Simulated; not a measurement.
# UHSE06/STO-3G run of InH2 (SMILES [InH2])

Aim: the electronic atomisation energy of InH2 at UHSE06/STO-3G, from 3 runs. 

The results are computed with an electronic-structure code.

22 further runs of the same task are left out: 22 set aside as unsound or not needed.

### Step 1. Starting point

The species is InH2 (3 atoms), meant as a doublet with charge 0. SMILES: `[InH2]`. The coordinates come from a PBE0-D4/def2-TZVP relaxation.

Bond lengths: In1–H2 1.758 Å, In1–H3 1.758 Å. Angles: H2–In1–H3 120.6°.

### Step 2. A single-point energy at UHSE06/STO-3G

Input file input.yaml:

```yaml
crystal:
  periodic: [false, false, false]
  atoms:
    - {symbol: In, position_ang: [0.384600, -0.425400, 0.149800]}
    - {symbol: H, position_ang: [0.691300, 1.265400, 0.521600]}
    - {symbol: H, position_ang: [-1.086900, -0.904800, -0.684700]}
basis:
  gaussian:
    orbitals: STO-3G
hamiltonian:
  xc: hse06
accuracy: high
magnetization:
  spin_polarized: true
  initial_magnetization: 1
```

The run is started by

```
$ dft run input.yaml --threads 1 --pin off --max-ram 2610MiB --events-out events.jsonl --progress --plain --runs-dir runs
```

Output:

```text
Warning: RAYON_NUM_THREADS=1 ignored (pool sized by the plan → 1); use --threads N
Functional definition: HSE06
  name "HSE06"
  parameter a = 0.25
  parameter omega = 0.11/bohr
  exchange = pbe_x - a*pbe_x_sr(omega) + a*exact_x_sr(omega)
  correlation = pbe_c
499 factors; integrals over basis functions are off by at most 4.0e-9 eV
42 factors; integrals over basis functions are off by at most 7.5e-10 eV
mean field evaluation 1: about -154715.2698 eV, gradient 6.8e0 eV
mean field evaluation 2: about -154715.6154 eV, gradient 4.0e0 eV
mean field evaluation 4: about -154715.7814 eV, gradient 2.1e-1 eV
mean field evaluation 8: about -154715.7550 eV, gradient 1.6e-3 eV
mean field evaluation 16: about -154715.7550 eV, gradient 1.3e-7 eV
mean field -154715.75496481 eV, -5685.6991248514 hartree, gradient 9.2e-9 eV, S^2 0.750413; 0 other end points of the search recorded, 0 dependent functions left out
reference -154715.75496656 eV, -5685.6991249159 hartree; 26, 25 occupied and 3, 4 virtual orbitals, 499 factors
Total energy: -154715.75496656 eV, -5685.6991249159 hartree
```

Run time: 2.4 s. Hardware: 1 thread of Arm Neoverse V2, shared host; peak memory 0.13 GiB.

### Step 3. The H atom

Input file input.yaml:

```yaml
crystal:
  periodic: [false, false, false]
  atoms:
    - {symbol: H, position_ang: [0.000000, 0.000000, 0.000000]}
basis:
  gaussian:
    orbitals: STO-3G
magnetization:
  spin_polarized: true
  initial_magnetization: 1
hamiltonian:
  xc: hse06
accuracy: high
```

Run the same way, it converges to -0.46620 Eh (log not shown).

### Step 4. The In atom at the same level

Input file job.yaml:

```yaml
crystal:
  periodic: [false, false, false]
  atoms:
    - symbol: In
      position_ang: [0.000000, 0.000000, 0.000000]
basis:
  gaussian: {orbitals: STO-3G}
magnetization: {spin_polarized: true, initial_magnetization: 1}
hamiltonian: {xc: hse06}
accuracy: high
```

Run the same way, it converges to -5684.46627 Eh (log not shown).

### Step 5. Results

At UHSE06/STO-3G:

| quantity | value |
| --- | --- |
| molecule: total energy | -5685.69912 Eh |
| molecule: ⟨S²⟩ | 0.750 |
| H atom: total energy | -0.46620 Eh |
| H atom: ⟨S²⟩ | 0.750 |
| In atom: total energy | -5684.46627 Eh |
| In atom: ⟨S²⟩ | 0.750 |
| electronic atomisation energy | 8.176 eV |

Taking the molecule apart into free atoms costs 8.18 eV (789 kJ/mol), before zero-point energy and without spin-orbit coupling. In a minimal basis such a difference can be off by several eV, whatever the method. Relativity is left out (molecule) although the molecule holds a heavy atom. Relativity is left out (In atom) although the molecule holds a heavy atom.
